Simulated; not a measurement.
# ZrO2: the cost of one run

Program: an electronic-structure code early development. Level of theory: run time, cell relaxation, PBE, PAW.

**1. Starting point**

It holds 32 Zr, 64 O; a = 10.161 Å, b = 10.415 Å, c = 10.146 Å, α = 91.52°, β = 90.35°, γ = 89.58°; 11.18 Å³ an atom; space group P1.

The atoms stand a little off the sites of a more symmetric structure (Fm-3m at a tolerance of 0.3 Å), so results at this geometry aren't those of that ideal crystal.

**2. Running it**

input.yaml

```yaml
crystal:
  lattice:
    - [10.160476, 0.037712, -0.031156]
    - [0.037712, 10.414472, -0.136484]
    - [-0.031156, -0.136484, 10.144698]
  atoms:
    - { symbol: Zr, position: [-0.007734, -0.0102494, 0.0036059] }
    - { symbol: Zr, position: [-0.0058715, 0.2556387, 0.2527875] }
    - { symbol: Zr, position: [0.2580946, 0.0005733, 0.2472805] }
    - { symbol: Zr, position: [0.244045, 0.249344, -0.0047497] }
    - { symbol: O, position: [0.1269261, 0.1244593, 0.1305773] }
    - { symbol: O, position: [0.3732588, 0.3754668, 0.1303095] }
    - { symbol: O, position: [0.3825166, 0.11774, 0.3703181] }
    - { symbol: O, position: [0.1174112, 0.3727036, 0.3781943] }
    # [... 84 atom lines left out ...]
    - { symbol: O, position: [0.618085, 0.6232445, 0.8732593] }
    - { symbol: O, position: [0.8716526, 0.880443, 0.8649641] }
    - { symbol: O, position: [0.6232178, 0.8738075, 0.6327513] }
    - { symbol: O, position: [0.8766963, 0.6298558, 0.6273154] }
kpoints:
  mp_grid: { grid: [1, 1, 1] }
hamiltonian:
  xc: pbe
  pseudopotentials: { kind: paw }
  dispersion: none
magnetization:
  spin_polarized: false
scf:
  occupations: { method: fermi_dirac, width: "0.02 eV" }
relax:
  cell: {}
```

On the command line:

```sh
$ dft run input --backend cuda --devices 0, --threads 10 --events-out ev
```

Q: Estimate wall time and peak memory on 1 × NVIDIA GB300 Max-Q with 10 threads of Arm Neoverse V2 (Grace), host not shared.

About 2.2 min, with a peak of 1.8 GiB on the host and 2.8 GiB on a GPU.
